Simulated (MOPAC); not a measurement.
# PM3 run of CH4BFN2 (SMILES [H]/N=C(/N)BF)

Aim: the adiabatic ionisation energy of CH4BFN2 at PM3, from 2 runs. 

Program for the calculation: MOPAC 23.2.5.

1 further run of the same task is left out (set aside as unsound or not needed).

**1. The structure to begin with**

CH4BFN2 has 9 atoms, charge 0, and is taken as a singlet. SMILES: `[H]/N=C(/N)BF`. All atoms were displaced at random from a relaxed shape. The run starts from this shape.

Bond lengths: N1–C2 1.280 Å, C2–N3 1.356 Å, C2–B4 1.555 Å, B4–F5 1.335 Å, N1–H6 1.000 Å, N3–H7 1.000 Å, N3–H8 1.023 Å, B4–H9 1.207 Å. Angles: N1–C2–N3 120.7°, N1–C2–B4 121.6°, N3–C2–B4 117.7°, C2–B4–F5 120.3°, C2–N1–H6 110.8°, C2–N3–H7 120.4°, C2–N3–H8 119.4°, C2–B4–H9 122.0°, F5–B4–H9 117.7°, H7–N3–H8 117.3°.

**2. A geometry optimisation at PM3**

The input, run.mop:

```
PRECISE DISP GRADIENTS GNORM=0.01 CYCLES=300 EF PM3 THREADS=1 AUX(PRECISION=6)
CH4BFN2 charge 0

N      0.367568     0.306905    -1.542422
C      0.127932    -0.070575    -0.342982
N      0.473523    -1.313335     0.074771
B     -0.590115     0.860222     0.675169
F     -0.734745     0.482283     1.947801
H      0.024440     1.233302    -1.698011
H      0.449968    -1.545484     1.047416
H      1.037888    -1.908618    -0.535795
H     -1.035472     1.935890     0.356106
```

On the command line:

```console
$ mopac run.mop
```

run.out:

```text
MOPAC v23.2.5
PM3 CALCULATION RESULTS
[...]
 *  GNORM      - EXIT WHEN GRADIENT NORM DROPS BELOW 0.010
[...]
           Empirical Formula: C H4 N2 B F  =     9 atoms
      MOLECULAR POINT GROUP   :   C1
[...]
 CYCLE:     1 TIME:   0.004 TIME LEFT:  2.00D  GRAD.:   124.474 HEAT: -55.38797
[...]
 CYCLE:    48 TIME:   0.000 TIME LEFT:  2.00D  GRAD.:     0.002 HEAT: -61.90319
[...]
     SCF FIELD WAS ACHIEVED
[...]
                              SUM =        -61.90319 KCAL/MOL = FINAL HEAT OF FORMATION
          TOTAL ENERGY            =      -1041.92688 EV
          ELECTRONIC ENERGY       =      -2982.23049 EV
          CORE-CORE REPULSION     =       1940.30361 EV
          COSMO AREA              =        107.26 SQUARE ANGSTROMS
          COSMO VOLUME            =         91.66 CUBIC ANGSTROMS
          GRADIENT NORM           =          0.00218          =       0.00073 PER ATOM
          IONIZATION POTENTIAL    =          9.349722 EV
          HOMO LUMO ENERGIES (EV) =         -9.350 -0.789
          NO. OF FILLED LEVELS    =         14
          MOLECULAR WEIGHT        =         73.8644         POINT GROUP:  C1
[...]
                             CARTESIAN COORDINATES
   1    N        0.402128018     0.305681283    -1.527126264
   2    C        0.115978890    -0.044442643    -0.307964844
   3    N        0.407718901    -1.390698184     0.041488300
   4    B       -0.625741026     0.877157913     0.690401713
   5    F       -0.729516840     0.507953930     1.960556875
   6    H        0.101571750     1.203714282    -1.809100497
   7    H        0.664659277    -1.483614529     0.998268614
   8    H        1.053682119    -1.851954328    -0.561509190
   9    H       -1.091377870     1.882777175     0.382960653
           Empirical Formula: C H4 N2 B F  =     9 atoms
      MOLECULAR POINT GROUP   :   C1
[...]
              NET ATOMIC CHARGES AND DIPOLE CONTRIBUTIONS
  ATOM NO.   TYPE          CHARGE      No. of ELECS.   s-Pop       p-Pop
    1          N          -0.077851        5.0779     1.58454     3.49331
    2          C          -0.164466        4.1645     1.22019     2.94428
    3          N           0.087742        4.9123     1.36915     3.54310
    4          B          -0.038981        3.0390     1.09629     1.94269
    5          F          -0.048323        7.0483     1.57349     5.47483
    6          H           0.073410        0.9266     0.92659
    7          H           0.035979        0.9640     0.96402
    8          H           0.042968        0.9570     0.95703
    9          H           0.089522        0.9105     0.91048
 DIPOLE           X         Y         Z       TOTAL
 POINT-CHG.     0.115    -0.352    -0.169     0.407
 HYBRID         0.402     1.063     0.971     1.495
 SUM            0.517     0.711     0.802     1.190
[...]
 * JOB ENDED NORMALLY *
[...]
```

It took 0.14 s on 1 thread of Arm Neoverse N1, shared host.

Step by step:

| step | energy from the first frame kept (eV) | largest force (eV/Å) |
| --- | --- | --- |
| 0 | 0.0000 | 3.3446 |
| 2 | -0.1502 | 1.3295 |
| 4 | -0.1955 | 1.1923 |
| 6 | -0.2223 | 1.1867 |
| 8 | -0.2521 | 0.5111 |
| 10 | -0.2699 | 0.2881 |
| 12 | -0.2740 | 0.2168 |
| 14 | -0.2771 | 0.0873 |
| 16 | -0.2790 | 0.0357 |
| 18 | -0.2796 | 0.0402 |
| 20 | -0.2804 | 0.0460 |
| 22 | -0.2814 | 0.0805 |
| 24 | -0.2823 | 0.0544 |
| 26 | -0.2825 | 0.0161 |
| 28 | -0.2825 | 0.0043 |
| 30 | -0.2825 | 0.0050 |
| 32 | -0.2825 | 0.0024 |
| 34 | -0.2825 | 0.0015 |
| 36 | -0.2825 | 0.0021 |
| 38 | -0.2825 | 0.0055 |
| 40 | -0.2825 | 0.0040 |
| 42 | -0.2825 | 0.0041 |
| 44 | -0.2825 | 0.0009 |
| 46 | -0.2825 | 0.0002 |
| 47 | -0.2825 | 0.0001 |

After the run. Bond lengths: N1–C2 1.300 Å, C2–N3 1.421 Å, C2–B4 1.548 Å, B4–F5 1.327 Å, N1–H6 0.988 Å, N3–H7 0.995 Å, N3–H8 0.997 Å, B4–H9 1.150 Å. Angles: N1–C2–N3 116.1°, N1–C2–B4 123.4°, N3–C2–B4 120.2°, C2–B4–F5 119.3°, C2–N1–H6 116.4°, C2–N3–H7 112.2°, C2–N3–H8 115.0°, C2–B4–H9 122.8°, F5–B4–H9 117.9°, H7–N3–H8 111.8°.

**3. The doublet cation: a structure relaxation at PM3**

The input, mol.mop:

```
PM3 GNORM=0.05 CYCLES=300 UHF DOUBLET CHARGE=1 DISP THREADS=1 AUX(PRECISION=6)
CH4BFN2

N      0.402128 +1     0.305681 +1    -1.527126 +1
C      0.115979 +1    -0.044443 +1    -0.307965 +1
N      0.407719 +1    -1.390698 +1     0.041488 +1
B     -0.625741 +1     0.877158 +1     0.690402 +1
F     -0.729517 +1     0.507954 +1     1.960557 +1
H      0.101572 +1     1.203714 +1    -1.809100 +1
H      0.664659 +1    -1.483615 +1     0.998269 +1
H      1.053682 +1    -1.851954 +1    -0.561509 +1
H     -1.091378 +1     1.882777 +1     0.382961 +1
```

On the command line:

```console
$ mopac mol.mop
```

mol.out, shortened:

```text
MOPAC v23.2.5
PM3 CALCULATION RESULTS
[...]
 *  GNORM      - EXIT WHEN GRADIENT NORM DROPS BELOW 0.050
[...]
           Empirical Formula: C H4 N2 B F  =     9 atoms
      MOLECULAR POINT GROUP   :   C1
[...]
 CYCLE:     1 TIME:   0.008 TIME LEFT:  2.00D  GRAD.:   103.063 HEAT:  141.9981
[...]
 CYCLE:    76 TIME:   0.000 TIME LEFT:  2.00D  GRAD.:     0.024 HEAT:  130.3037
[...]
     SCF FIELD WAS ACHIEVED
[...]
                              SUM =        130.30369 KCAL/MOL = FINAL HEAT OF FORMATION
          TOTAL ENERGY            =      -1033.59200 EV
          ELECTRONIC ENERGY       =      -2969.27765 EV
          CORE-CORE REPULSION     =       1935.68565 EV
          COSMO AREA              =        107.57 SQUARE ANGSTROMS
          COSMO VOLUME            =         91.78 CUBIC ANGSTROMS
          GRADIENT NORM           =          0.02416          =       0.00805 PER ATOM
          IONIZATION POTENTIAL    =         16.379420 EV
          ALPHA SOMO LUMO (EV)    =        -16.652 -6.581
          BETA  SOMO LUMO (EV)    =        -16.379 -7.630
          NO. OF ALPHA ELECTRONS  =         14
          NO. OF BETA  ELECTRONS  =         13
          MOLECULAR WEIGHT        =         73.8644         POINT GROUP:  Cs
[...]
                             CARTESIAN COORDINATES
[...]
              NET ATOMIC CHARGES AND DIPOLE CONTRIBUTIONS
  ATOM NO.   TYPE          CHARGE      No. of ELECS.   s-Pop       p-Pop
    1          N           0.162946        4.8371     1.53872     3.29834
    2          C          -0.289269        4.2893     1.25070     3.03856
    3          N           0.694867        4.3051     1.19891     3.10623
    4          B          -0.026444        3.0264     1.11307     1.91338
    5          F           0.008492        6.9915     1.55796     5.43355
    6          H           0.132062        0.8679     0.86794
    7          H           0.071590        0.9284     0.92841
    8          H           0.071067        0.9289     0.92893
    9          H           0.174689        0.8253     0.82531
 DIPOLE           X         Y         Z       TOTAL
 POINT-CHG.     2.190    -3.254    -2.645     4.731
 HYBRID        -0.263     0.157     0.655     0.723
 SUM            1.926    -3.097    -1.990     4.155
[...]
                    (S**2)  =    0.842903
[...]
 * JOB ENDED NORMALLY *
[...]
```

Wall time 0.26 s (1 thread of Arm Neoverse N1, shared host).

Steps, from the record of the run:

| step | energy from the first frame kept (eV) | largest force (eV/Å) |
| --- | --- | --- |
| 0 | 0.0000 | 3.3195 |
| 4 | -0.3946 | 1.6116 |
| 8 | -0.4712 | 0.8694 |
| 12 | -0.4953 | 0.1917 |
| 16 | -0.5022 | 0.0835 |
| 20 | -0.5048 | 0.0486 |
| 24 | -0.5059 | 0.0390 |
| 28 | -0.5066 | 0.0260 |
| 32 | -0.5067 | 0.0082 |
| 36 | -0.5068 | 0.0098 |
| 40 | -0.5066 | 0.0413 |
| 44 | -0.5070 | 0.0131 |
| 48 | -0.5071 | 0.0072 |
| 52 | -0.5071 | 0.0020 |
| 56 | -0.5071 | 0.0019 |
| 60 | -0.5071 | 0.0085 |
| 64 | -0.5071 | 0.0094 |
| 68 | -0.5071 | 0.0108 |
| 72 | -0.5071 | 0.0029 |
| 75 | -0.5071 | 0.0007 |

After the run. Bond lengths: N1–C2 1.321 Å, C2–N3 1.385 Å, C2–B4 1.581 Å, B4–F5 1.313 Å, N1–H6 0.985 Å, N3–H7 0.987 Å, N3–H8 0.989 Å, B4–H9 1.156 Å. Angles: N1–C2–N3 113.3°, N1–C2–B4 124.0°, N3–C2–B4 122.7°, C2–B4–F5 117.3°, C2–N1–H6 121.3°, C2–N3–H7 119.5°, C2–N3–H8 122.6°, C2–B4–H9 121.5°, F5–B4–H9 121.2°, H7–N3–H8 117.8°.

**4. Results**

At PM3:

```
                                                               quantity           value
                                    run 1, PM3: total energy at the end    -38.29011 Eh
                                              run 1, PM3: dipole moment          1.19 D
                                                run 1, PM3: HOMO energy        -9.35 eV
                                                run 1, PM3: LUMO energy        -0.79 eV
                                              run 1, PM3: HOMO–LUMO gap         8.56 eV
                                          run 1, PM3: heat of formation  -61.9 kcal/mol
                                doublet cation: total energy at the end    -37.98381 Eh
                             doublet cation: HOMO energy (over α and β)       -16.38 eV
                             doublet cation: LUMO energy (over α and β)        -7.63 eV
                                      doublet cation: heat of formation  130.3 kcal/mol
                                                   doublet cation: ⟨S²⟩           0.843
adiabatic ionisation energy (to the doublet cation, no zero-point term)        8.335 eV
```

In words: The adiabatic ionisation energy (to the doublet cation, no zero-point term) is 8.33 eV (192 kcal/mol). The optimisation (run 1, PM3) took 47 steps and changed the energy by -0.283 eV. The optimisation (doublet cation) took 75 steps and changed the energy by -0.507 eV.
